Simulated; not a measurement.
**Caesium, simple cubic under r²SCAN: from relaxation to bulk modulus**

Aim: take caesium in the simple cubic structure, relax it, solve it on a dense k-mesh, switch on spin-orbit coupling, then scale the cell to 7 volumes from 88 to 112 % of the relaxed one and try a fit of the equation of state. The k-meshes are 7×7×7 for the relaxation; 10×10×10 for the dense run; 6×6×6 for spin-orbit coupling; 7×7×7 for the volumes.

This is Cs in the simple cubic structure; at room conditions it is bcc.

Computed with an electronic-structure code (DFT r2SCAN, plane waves (500 eV) with PAW, scalar-relativistic; the PAW data stem from PBE, with regenerated cores, unless a step says otherwise).

### Step 1. The system as given

Symmetry: Pm-3m, No. 221, cubic system. Conventional cell: a = 4.923 Å, b = 4.923 Å, c = 4.923 Å, α = 90.00°, β = 90.00°, γ = 90.00°.

As a file:

```cif
data_structure
_symmetry_space_group_name_H-M 'Pm-3m'
_symmetry_Int_Tables_number 221
_cell_length_a 4.9226
_cell_length_b 4.9226
_cell_length_c 4.9226
_cell_angle_alpha 90.000
_cell_angle_beta 90.000
_cell_angle_gamma 90.000
_cell_volume 119.28
loop_
_atom_site_label
_atom_site_type_symbol
_atom_site_symmetry_multiplicity
_atom_site_Wyckoff_symbol
_atom_site_fract_x
_atom_site_fract_y
_atom_site_fract_z
_atom_site_occupancy
Cs1 Cs 1 a 0.00000 0.00000 0.00000 1
```

### Step 2. Relaxation of the cell

input.yaml

```yaml
crystal:
  lattice:
    - [4.9225963477, 0.0, 0.0]
    - [0.0, 4.9225963477, 0.0]
    - [0.0, 0.0, 4.9225963477]
  atoms:
    - { symbol: Cs, position: [0.0, 0.0, 0.0] }
hamiltonian:
  xc: r2scan
  pseudopotentials:
    kind: paw
    paw:
      Cs: "pseudopotentials/Cs.paw"
basis:
  ecutwfc: 500
  fft_grid_basis: typed
kpoints:
  mp_grid: { grid: [7, 7, 7], shift: [0, 0, 0] }
magnetization:
  spin_polarized: false
scf:
  occupations: { method: fermi_dirac, width: 0.1 }
relax:
  max_steps: 60
  f_tol: 0.01
  cell: {}
```

Launch:

```console
$ dft run input.yaml --threads 1 --pin off --max-ram 3584MiB --backend cpu --events-out ev --progress --plain --runs-dir out
```

Log:

```text
Engine: dft, x86_64-unknown-linux-gnu
Pseudopotentials: kind: paw
Pseudopotential: Cs, paw, valence charge 9, recommended cutoff 500 eV (meta_gga), <dir>
Functional definition: r2SCAN
  parameter k0 = 0.174
  parameter k1 = 0.065
  parameter a1 = 4.9479
  exchange = r2scan_x(k0 = k0, k1 = k1, a1 = a1)
  correlation = r2scan_c
Crystal: 1 atoms, lattice volume = 119.284 Å³
Basis set: ecut = 500 eV, 2969 PW (Γ), exchange–correlation on 144×144×144 points (64 copies of the dense FFT grid, shifted against one another)
Bands: 9, of which v1, the nominal top of the filled ones, is band 5 counted from 1 (4 counted from 0)
Symmetry: 48 space group operations
Space group: Pm-3m (ITA 221), of the structure as read, at distance tolerance 4.9e-5 Å
k-points: 20 of 343
Non-local potential: Cs, projectors of the file, l = 0: 3, l = 1: 2, l = 2: 2, l = 3: 2
PAW form: soft (Blöchl's): semilocal exchange-correlation on the pseudo side does not see the compensation charge
PAW frozen core: Cs, regenerated for the run's functional (the file was generated under x = pbe(κ = 0.804, μ = 0.2195149727645171), c = pbe(β = 0.06672455060314922))
PAW one-centre angular grid: Cs, 302 points (default); XC on 160 Gauss nodes
Initial density: superposition of atomic densities (neutral atoms: chi_scale 0, normalization atom), corrected by the library's trained network
Initial wavefunctions: pseudopotential atomic-orbital guess
Functional: x = r2scan, c = r2scan; τ floored in thin density (d = 2e-4 eV/Å³)
SCF iter   1: F=—  HF=-5685.846606 eV  |F-HF|=—  |Δ(HF+E_count)|=         —  Δρ=2.10e-3  dr2=7.74e-3  dr2_τ=1.58e-4  ethr=1.77e-3  ⟨swp⟩=6.1  Hψ=1527  notcnv=0
preconditioner: auto → none  [metal: Δε(μ)=0.072 eV  Ē_g=2.752 eV  σ=0.100 eV  W_gap=0.18  n_scr=6 (ndim 8)  ℏωp=3.4 eV  f_vac=0.000  D(μ)=1.34/eV (n_scr^D=6)  sad-step TF]
SCF iter   2: F=—  HF=-5685.847412 eV  |F-HF|=—  |Δ(HF+E_count)|=   8.07e-4  Δρ=1.17e-3  dr2=3.23e-3  dr2_τ=6.99e-5  ethr=8.60e-5  ⟨swp⟩=2.4  Hψ=517  notcnv=0
SCF iter   3: F=—  HF=-5685.848335 eV  |F-HF|=—  |Δ(HF+E_count)|=   9.22e-4  Δρ=1.75e-4  dr2=1.03e-4  dr2_τ=4.81e-6  ethr=3.59e-5  ⟨swp⟩=2.0  Hψ=340  notcnv=0
SCF iter   4: F=—  HF=-5685.848387 eV  |F-HF|=—  |Δ(HF+E_count)|=   5.20e-5  Δρ=1.73e-5  dr2=1.37e-6  dr2_τ=9.79e-8  ethr=1.14e-6  ⟨swp⟩=2.0  Hψ=276  notcnv=0
SCF iter   5: F=—  HF=-5685.848385 eV  |F-HF|=—  |Δ(HF+E_count)|=   1.43e-6  Δρ=4.79e-6  dr2=5.54e-8  dr2_τ=1.27e-9  ethr=1.52e-8  ⟨swp⟩=2.0  Hψ=264  notcnv=0
SCF iter   6: F=-5685.848385 eV  HF=-5685.848385 eV  |F-HF|=4.09e-10  |Δ(HF+E_count)|=   1.25e-9  Δρ=7.58e-7  dr2=1.80e-9  dr2_τ=2.68e-11  ethr=6.15e-10  ⟨swp⟩=2.6  Hψ=650  notcnv=0
SCF 1 converged in 6 iterations: F = -5685.848385 eV  dr2 = 1.80e-9
relax step   1: F+E_penalty+E_count = -5685.84838537 eV  Δ(F+E_penalty+E_count) = +0.000e0 eV  max|allowed force component| = 0.000e0 eV/Å  Δτ_max = 0.0000 Å  P = +0.110 GPa  Ω = 119.284 Å³  (6 SCF iters, dr2 threshold 1.00e-7 eV, accepted)
Crystal: 1 atoms, lattice volume = 119.827 Å³
Initial density: handed on by an earlier stage of this run
Initial wavefunctions: those handed on with the density
iter 1 solved again at ethr=1.18e-8 eV; its pass at ethr=3.10e-3 eV (dr2=1.06e-6 eV) is discarded
SCF iter   1: F=—  HF=-5685.848523 eV  |F-HF|=—  |Δ(HF+E_count)|=         —  Δρ=3.55e-5  dr2=3.49e-6  dr2_τ=1.10e-5  ethr=1.18e-8  ⟨swp⟩=3.0  Hψ=1772  notcnv=0
eigensolver tolerance schedule calibrated: the retry pair's looser diagonalisation under-reported the residual by θ = 0.70 (0.13/decade); ethr = c·dr2/N_el runs at the constant in force after the calibration composes with the one it found (an armed cap, an earlier calibration), c = 6.1e-2
preconditioner: auto → none  [metal: Δε(μ)=0.072 eV  Ē_g=2.725 eV  σ=0.100 eV  W_gap=0.18  n_scr=6 (ndim 8)  ℏωp=3.4 eV  f_vac=0.000  D(μ)=1.34/eV (n_scr^D=6)]
SCF iter   2: F=—  HF=-5685.848743 eV  |F-HF|=—  |Δ(HF+E_count)|=   2.20e-4  Δρ=9.88e-6  dr2=2.39e-7  dr2_τ=2.37e-8  ethr=1.18e-8  ⟨swp⟩=3.2  Hψ=375  notcnv=0
SCF iter   3: F=—  HF=-5685.848743 eV  |F-HF|=—  |Δ(HF+E_count)|=   4.64e-7  Δρ=4.70e-6  dr2=4.88e-8  dr2_τ=1.24e-9  ethr=2.04e-10  ⟨swp⟩=4.8  Hψ=570  notcnv=0
SCF iter   4: F=-5685.848743 eV  HF=-5685.848743 eV  |F-HF|=3.33e-9  |Δ(HF+E_count)|=   2.89e-8  Δρ=1.23e-6  dr2=3.83e-9  dr2_τ=4.86e-11  ethr=2.04e-10  ⟨swp⟩=4.6  Hψ=564  notcnv=0
SCF 2 converged in 4 iterations: F = -5685.848743 eV  dr2 = 3.83e-9
relax step   2: F+E_penalty+E_count = -5685.84874325 eV  Δ(F+E_penalty+E_count) = -3.579e-4 eV  max|allowed force component| = 0.000e0 eV/Å  Δτ_max = 0.0000 Å  P = +0.102 GPa  Ω = 119.827 Å³  energy of the carried Pulay correction = -5.658e-7 eV  (4 SCF iters, dr2 threshold 3.02e-8 eV, accepted)
Crystal: 1 atoms, lattice volume = 126.926 Å³
Basis set: ecut = 500 eV, 3191 PW (Γ), exchange–correlation on 144×144×144 points (64 copies of the dense FFT grid, shifted against one another)
iter 1 solved again at ethr=7.74e-6 eV; its pass at ethr=3.10e-3 eV (dr2=6.96e-4 eV) is discarded
SCF iter   1: F=—  HF=-5685.813283 eV  |F-HF|=—  |Δ(HF+E_count)|=         —  Δρ=5.12e-4  dr2=7.28e-4  dr2_τ=1.77e-3  ethr=7.74e-6  ⟨swp⟩=2.9  Hψ=1843  notcnv=0
preconditioner: auto → none  [metal: Δε(μ)=0.082 eV  Ē_g=2.659 eV  σ=0.100 eV  W_gap=0.20  n_scr=6 (ndim 8)  ℏωp=3.3 eV  f_vac=0.000  D(μ)=1.27/eV (n_scr^D=6)]
SCF iter   2: F=—  HF=-5685.850998 eV  |F-HF|=—  |Δ(HF+E_count)|=   3.77e-2  Δρ=1.71e-4  dr2=6.75e-5  dr2_τ=6.48e-6  ethr=7.74e-6  ⟨swp⟩=2.6  Hψ=381  notcnv=0
SCF iter   3: F=—  HF=-5685.851040 eV  |F-HF|=—  |Δ(HF+E_count)|=   4.16e-5  Δρ=7.93e-5  dr2=1.46e-5  dr2_τ=2.89e-7  ethr=7.50e-7  ⟨swp⟩=2.4  Hψ=280  notcnv=0
SCF iter   4: F=—  HF=-5685.851043 eV  |F-HF|=—  |Δ(HF+E_count)|=   3.47e-6  Δρ=1.30e-5  dr2=6.11e-7  dr2_τ=5.59e-9  ethr=1.63e-7  ⟨swp⟩=2.0  Hψ=279  notcnv=0
SCF iter   5: F=—  HF=-5685.851043 eV  |F-HF|=—  |Δ(HF+E_count)|=   2.59e-7  Δρ=1.33e-5  dr2=3.64e-7  dr2_τ=1.01e-8  ethr=6.79e-9  ⟨swp⟩=2.0  Hψ=283  notcnv=0
SCF iter   6: F=—  HF=-5685.851043 eV  |F-HF|=—  |Δ(HF+E_count)|=   1.44e-7  Δρ=4.72e-6  dr2=5.17e-8  dr2_τ=1.57e-9  ethr=4.04e-9  ⟨swp⟩=2.8  Hψ=298  notcnv=0
SCF iter   7: F=-5685.851043 eV  HF=-5685.851043 eV  |F-HF|=2.74e-9  |Δ(HF+E_count)|=   3.46e-8  Δρ=1.32e-6  dr2=4.14e-9  dr2_τ=1.20e-10  ethr=2.87e-10  ⟨swp⟩=4.6  Hψ=562  notcnv=0
SCF 3 converged in 7 iterations: F = -5685.851043 eV  dr2 = 4.14e-9
relax step   3: F+E_penalty+E_count = -5685.85104317 eV  Δ(F+E_penalty+E_count) = -2.300e-3 eV  max|allowed force component| = 0.000e0 eV/Å  Δτ_max = 0.0000 Å  P = +0.006 GPa  Ω = 126.926 Å³  energy of the carried Pulay correction = -7.737e-6 eV  (7 SCF iters, dr2 threshold 2.58e-8 eV, accepted)
Basis set: ecut = 500 eV, 3191 PW (Γ), exchange–correlation on 160×160×160 points (64 copies of the dense FFT grid, shifted against one another)
Initial wavefunctions: pseudopotential atomic-orbital guess (no wavefunctions were taken with the density)
iter 1 solved again at ethr=5.53e-8 eV; its pass at ethr=3.10e-3 eV (dr2=4.97e-6 eV) is discarded
SCF iter   1: F=—  HF=-5685.851051 eV  |F-HF|=—  |Δ(HF+E_count)|=         —  Δρ=3.50e-6  dr2=5.12e-9  dr2_τ=2.78e-9  ethr=5.53e-8  ⟨swp⟩=3.5  Hψ=2160  notcnv=0
preconditioner: auto → none  [metal: Δε(μ)=0.081 eV  Ē_g=2.679 eV  σ=0.100 eV  W_gap=0.20  n_scr=6 (ndim 8)  ℏωp=3.3 eV  f_vac=0.000  D(μ)=1.27/eV (n_scr^D=6)]
SCF iter   2: F=—  HF=-5685.851051 eV  |F-HF|=—  |Δ(HF+E_count)|=   2.53e-7  Δρ=1.67e-6  dr2=8.00e-10  dr2_τ=1.76e-9  ethr=5.69e-11  ⟨swp⟩=2.2  Hψ=292  notcnv=0
SCF iter   3: F=—  HF=-5685.851051 eV  |F-HF|=—  |Δ(HF+E_count)|=   8.84e-9  Δρ=5.00e-7  dr2=4.80e-11  dr2_τ=1.31e-10  ethr=8.89e-12  ⟨swp⟩=2.0  Hψ=284  notcnv=0
SCF iter   4: F=—  HF=-5685.851051 eV  |F-HF|=—  |Δ(HF+E_count)|=  6.67e-10  Δρ=1.49e-7  dr2=1.43e-11  dr2_τ=9.72e-12  ethr=1.00e-12  ⟨swp⟩=6.5  Hψ=751  notcnv=0
SCF iter   5: F=-5685.851051 eV  HF=-5685.851051 eV  |F-HF|=1.82e-12  |Δ(HF+E_count)|=  1.25e-10  Δρ=1.71e-8  dr2=8.71e-13  dr2_τ=6.26e-14  ethr=1.00e-12  ⟨swp⟩=5.9  Hψ=674  notcnv=0
SCF 4 converged in 5 iterations: F = -5685.851051 eV  dr2 = 8.71e-13
relax step   4: F+E_penalty+E_count = -5685.85105081 eV  Δ(F+E_penalty+E_count) = -7.637e-6 eV  max|allowed force component| = 0.000e0 eV/Å  Δτ_max = 0.0000 Å  P = +0.006 GPa  Ω = 126.926 Å³  stress off target by 6.21e-3 GPa  SCF on the basis re-selected at this cell (its energy is not comparable with the rows above)  (5 SCF iters)
basis re-selected at this cell: Δ(F+E_penalty+E_count) = -7.637e-6 eV, ΔP = +0.000 GPa vs the last step (what re-selecting the basis moved, of the pressure what is left beyond the Pulay correction that the steps carried, after the strain that the cell walked since its last selection, with what the two solves' SCF thresholds leave and, on support functions, any second-order correction that the steps lacked; it is no measure of the basis error at this ecutwfc). The dense FFT grid was sized anew with the basis: this SCF ran on 40×40×40 points, the steps before it on 36×36×36, so part of this shift can come from that change (see relax.cell in the input reference). This SCF's stress stands 6.21e-3 GPa from its target on what of the cell is left free (relax.cell.stress_tol is 5.00e-2 GPa) and its largest allowed force component is 0.00e0 eV/Å (relax.f_tol is 1.00e-2 eV/Å): within both
SCF converged after 5 iterations
Free energy (F): -5685.851051 eV
Harris-Foulkes:  -5685.851051 eV  (|F-HF|=1.82e-12)
Internal energy: -5685.808762 eV  (E = F + TS)
E sigma→0 (E₀):  -5685.829907 eV
Entropy (-TS):   -0.042288 eV (-42.288 meV/atom)
Fermi energy:    1.931442 eV
--- Per-component energies (eV) ---
  E_band       = -101.967668
  E_kinetic    = 140.696476
  E_local      = -421.494421  (includes V_loc(G=0)·N_el)
  E_nonlocal   = 29.265290
  E_hartree    = 149.027623
  E_xc         = -160.799369
  E_vxc        = -135.491179  (∫ρ·V_xc dr)
  E_paw        = -5093.302697  (= ΣΔE_a)
  E_vpaw       = -19.793184  (= ΣTr[D̂ρ^β])
  E_aug_tail   = -0.000000  (compensation charges beyond the density's cutoff)
  E_vtau       = 6.794111  (kinetic-family band-sum trace: ∫τ·v_τ [+ j·A + Jᵃ·Aᵃ] dr)
  E_ewald      = -329.251545
  E_core_change = 0.049879  (= ΣΔE_core)
  E_smearing   = -0.042288  (= −TS)
  E_closure    = 0.000000  (closes the sum)
  Σ components = -5685.851051   (vs F -5685.851051, Δ=0.00e0)
--- Forces (eV/Å), atoms counted from 1 ---
  atom   1  Cs    -0.00000000    -0.00000000     0.00000000
  max |Σ_I F_I| component: 1.28e-34 eV/Å
--- Stress (GPa, compression-positive) ---
        0.006207      -0.000000       0.000000
       -0.000000       0.006207      -0.000000
        0.000000      -0.000000       0.006207
  P = ⅓ Tr σ = 0.0062 GPa (0.062 kbar)
--- Relaxed structure (3 steps of the walk, 3 accepted, 1 SCFs on fresh bases) ---
  F+E_penalty+E_count = -5685.85105081 eV   max|allowed force component| = 0.000e0 eV/Å   (the final SCF, on the basis selected at the relaxed cell)
  cell:  # Å, volume = 126.9263 Å³
    - [5.025553186029689, -8.024708101613482e-36, -8.185202263645752e-34]
    - [-1.548768663611402e-33, 5.025553186029689, -1.2839532962581572e-34]
    - [5.135813185032629e-34, -1.2839532962581572e-34, 5.025553186029689]
  atoms:
    - { symbol: Cs, position: [0.0, 0.0, 0.0] }
```

Run time: 24 s. Hardware: 1 thread of Intel Xeon Platinum 8259CL at 2.50GHz (Skylake/Cascade Lake), shared host; peak memory 0.8 GiB.

The steps of the relaxation:

```
step  energy change (meV/atom)  largest force (eV/Å)  pressure (GPa)  volume (Å³/atom)
   1                      0.00                0.0000            0.11           119.284
   2                     -0.36                0.0000            0.10           119.827
   3                     -2.66                0.0000            0.01           126.926
   4                     -2.67                0.0000            0.01           126.926
```

Steps that repeat a cell are solved on a basis chosen anew, so their changes of energy are no gain of the relaxation.

The cell of the run, before and after:

|  | before | after | change |
| --- | --- | --- | --- |
| a (Å) | 4.923 | 5.026 | +2.1 % |
| b (Å) | 4.923 | 5.026 | +2.1 % |
| c (Å) | 4.923 | 5.026 | +2.1 % |
| volume (Å³/atom) | 119.284 | 126.926 | +6.4 % |
| shortest distance (Å) | 4.923 | 5.026 | +2.1 % |
| space group (spins left aside) | Pm-3m | Pm-3m | same |

### Step 3. The energy on a finer k-mesh

input.yaml

```yaml
crystal:
  lattice:
    - [5.025553186, 0.0, 0.0]
    - [0.0, 5.025553186, 0.0]
    - [0.0, 0.0, 5.025553186]
  atoms:
    - { symbol: Cs, position: [0.0, 0.0, 0.0] }
hamiltonian:
  xc: r2scan
  pseudopotentials:
    kind: paw
    paw:
      Cs: "pseudopotentials/Cs.paw"
basis:
  ecutwfc: 500
  fft_grid_basis: typed
kpoints:
  mp_grid: { grid: [10, 10, 10], shift: [0, 0, 0] }
magnetization:
  spin_polarized: false
scf:
  occupations: { method: fermi_dirac, width: 0.1 }
```

Launch:

```console
$ dft run input.yaml --threads 1 --pin off --max-ram 3584MiB --backend cpu --events-out ev --progress --plain --runs-dir out
```

Log, cut to the lines that bear on the results:

```text
[...]
Pseudopotentials: kind: paw
Pseudopotential: Cs, paw, valence charge 9, recommended cutoff 500 eV (meta_gga), <dir>
Functional definition: r2SCAN
[...]
Crystal: 1 atoms, lattice volume = 126.926 Å³
Basis set: ecut = 500 eV, 3191 PW (Γ), exchange–correlation on 160×160×160 points (64 copies of the dense FFT grid, shifted against one another)
Bands: 9, of which v1, the nominal top of the filled ones, is band 5 counted from 1 (4 counted from 0)
Symmetry: 48 space group operations
Space group: Pm-3m (ITA 221), of the structure as read, at distance tolerance 5.0e-5 Å
k-points: 56 of 1000
[...]
SCF iter   1: F=—  HF=-5685.849627 eV  |F-HF|=—  |Δ(HF+E_count)|=         —  Δρ=2.09e-3  dr2=8.62e-3  dr2_τ=1.65e-4  ethr=1.77e-3  ⟨swp⟩=6.3  Hψ=4279  notcnv=0
[...]
SCF iter   6: F=-5685.852496 eV  HF=-5685.852496 eV  |F-HF|=4.27e-10  |Δ(HF+E_count)|=   2.42e-7  Δρ=9.95e-7  dr2=1.43e-9  dr2_τ=8.22e-11  ethr=8.66e-10  ⟨swp⟩=1.0  Hψ=1473  notcnv=0
[...]
SCF converged after 6 iterations
Free energy (F): -5685.852496 eV
[...]
E sigma→0 (E₀):  -5685.832294 eV
Entropy (-TS):   -0.040404 eV (-40.404 meV/atom)
Fermi energy:    1.941004 eV
[...]
```

Run time: 9.1 s. Hardware: 1 thread of Intel Xeon Platinum 8259CL at 2.50GHz (Skylake/Cascade Lake), shared host; peak memory 0.76 GiB.

### Step 4. A two-component run at the same geometry

input.yaml: that of step 3 with these lines changed.

```diff
@@ -10,3 +10,3 @@
   pseudopotentials:
-    kind: paw
+    kind: paw_fr
     paw:
@@ -17,5 +17,6 @@
 kpoints:
-  mp_grid: { grid: [10, 10, 10], shift: [0, 0, 0] }
+  mp_grid: { grid: [6, 6, 6], shift: [0, 0, 0] }
 magnetization:
-  spin_polarized: false
+  noncollinear: true
+  spin_orbit: true
 scf:
```

Launch:

```console
$ dft run input.yaml --threads 1 --pin off --max-ram 3584MiB --backend cpu --events-out ev --progress --plain --runs-dir out
```

Log, cut to the lines that bear on the results:

```text
[...]
Pseudopotentials: kind: paw_fr
Pseudopotential: Cs, paw_fr, valence charge 9, recommended cutoff 500 eV (meta_gga), <dir>
Functional definition: r2SCAN
[...]
non-collinear run that drives no moment, with spin-orbit: no starting moment large enough to seed its density (crystal.atoms[].spin), no starting occupations that ask for one, no magnetisation constraint and no magnetic field, so the semilocal B_xc is pinned to zero
Crystal: 1 atoms, lattice volume = 126.926 Å³
Basis set: ecut = 500 eV, 3191 PW (Γ), exchange–correlation on 160×160×160 points (64 copies of the dense FFT grid, shifted against one another)
Bands: 18, of which v1, the nominal top of the filled ones, is band 9 counted from 1 (8 counted from 0)
Symmetry: 48 space group operations + 48 with time reversal
Magnetic group: BNS 221.93 (UNI 1595), of the structure as read, at distance tolerance 5.0e-5 Å
k-points: 20 of 216
Projection manifold: j_resolved (fully-relativistic pseudo-atomic orbitals)
[...]
SCF iter   1: F=—  HF=-5672.996898 eV  |F-HF|=—  |Δ(HF+E_count)|=         —  Δρ=3.71e-3  dr2=5.41e-2  dr2_τ=1.10e-4  dr2_m=0.00e0 (ungated)  ethr=5.99e-4  |M|=0.00e0 ∫|m|=0.00e0 μB  |m|>n=0.0e0 m-floor=0.0e0 τ_xc=0.0e0  β_m=0.30  ⟨swp⟩=1.1  Hψ=1479  notcnv=0
[...]
SCF iter   7: F=-5673.017923 eV  HF=-5673.017923 eV  |F-HF|=1.60e-10  |Δ(HF+E_count)|=   4.01e-7  Δρ=3.36e-6  dr2=3.37e-8  dr2_τ=1.08e-10  dr2_m=0.00e0 (ungated)  ethr=1.11e-9  |M|=0.00e0 ∫|m|=0.00e0 μB  |m|>n=0.0e0 m-floor=0.0e0 τ_xc=0.0e0  ⟨swp⟩=2.5  Hψ=363  notcnv=0
[...]
SCF converged after 7 iterations
Magnetization: |M| = 0.0000 μB,  M = (+0.0000, +0.0000, +0.0000) μB
Absolute magnetization: 0.0000 μB (∫|m|)
  site 0: m = (+0.0000, +0.0000, +0.0000) μB, |m| = 0.0000 μB  (R = 2.07 Å)
Free energy (F): -5673.017923 eV
[...]
E sigma→0 (E₀):  -5672.997404 eV
Entropy (-TS):   -0.041037 eV (-41.037 meV/atom)
Fermi energy:    1.964495 eV
[...]
```

Wall time 22 s (1 thread of Intel Xeon Platinum 8259CL at 2.50GHz (Skylake/Cascade Lake), shared host); peak memory 0.85 GiB.

With and without spin-orbit coupling:

```
                          scalar-relativistic      with spin-orbit coupling
         k-mesh                      10×10×10                         6×6×6
gap on the mesh  none (levels filled in part)  none (levels filled in part)
```

The meshes differ, so small differences between the columns need not come from spin-orbit coupling.

### Step 5. At 88 % of the relaxed volume

input.yaml

```yaml
crystal:
  lattice:
    - [4.8159070657, 0.0, 0.0]
    - [0.0, 4.8159070657, 0.0]
    - [0.0, 0.0, 4.8159070657]
  atoms:
    - { symbol: Cs, position: [0.0, 0.0, 0.0] }
hamiltonian:
  xc: r2scan
  pseudopotentials:
    kind: paw
    paw:
      Cs: "pseudopotentials/Cs.paw"
basis:
  ecutwfc: 500
  fft_grid_basis: typed
kpoints:
  mp_grid: { grid: [7, 7, 7], shift: [0, 0, 0] }
magnetization:
  spin_polarized: false
scf:
  occupations: { method: fermi_dirac, width: 0.1 }
  lower_state_search: "off"
output:
  stress: true
```

Launch:

```console
$ dft run input.yaml --threads 1 --pin off --max-ram 3584MiB --backend cpu --events-out ev --progress --plain --runs-dir out
```

Log, cut to the lines that bear on the results:

```text
[...]
Pseudopotentials: kind: paw
Pseudopotential: Cs, paw, valence charge 9, recommended cutoff 500 eV (meta_gga), <dir>
Functional definition: r2SCAN
[...]
Crystal: 1 atoms, lattice volume = 111.695 Å³
Basis set: ecut = 500 eV, 2897 PW (Γ), exchange–correlation on 144×144×144 points (64 copies of the dense FFT grid, shifted against one another)
Bands: 9, of which v1, the nominal top of the filled ones, is band 5 counted from 1 (4 counted from 0)
Symmetry: 48 space group operations
Space group: Pm-3m (ITA 221), of the structure as read, at distance tolerance 4.8e-5 Å
k-points: 20 of 343
[...]
SCF iter   1: F=-5685.837147 eV  HF=-5685.838275 eV  |F-HF|=1.13e-3  |Δ(HF+E_count)|=         —  Δρ=2.10e-3  dr2=6.78e-3  dr2_τ=1.51e-4  ethr=1.77e-3  ⟨swp⟩=6.1  Hψ=1524  notcnv=0
[...]
SCF iter   6: F=-5685.840185 eV  HF=-5685.840185 eV  |F-HF|=2.01e-10  |Δ(HF+E_count)|=   2.74e-8  Δρ=5.74e-7  dr2=2.19e-10  dr2_τ=4.96e-11  ethr=2.48e-10  ⟨swp⟩=3.0  Hψ=702  notcnv=0
[...]
SCF converged after 6 iterations
Free energy (F): -5685.840185 eV
[...]
E sigma→0 (E₀):  -5685.816400 eV
Entropy (-TS):   -0.047571 eV (-47.571 meV/atom)
Fermi energy:    2.461997 eV
[...]
--- Stress (GPa, compression-positive) ---
        0.241416       0.000000       0.000000
        0.000000       0.241416       0.000000
        0.000000       0.000000       0.241416
  P = ⅓ Tr σ = 0.2414 GPa (2.414 kbar)
```

Wall time 6.8 s (1 thread of Intel Xeon Platinum 8259CL at 2.50GHz (Skylake/Cascade Lake), shared host); peak memory 0.71 GiB.

(Part 1 of 2 ends here.)
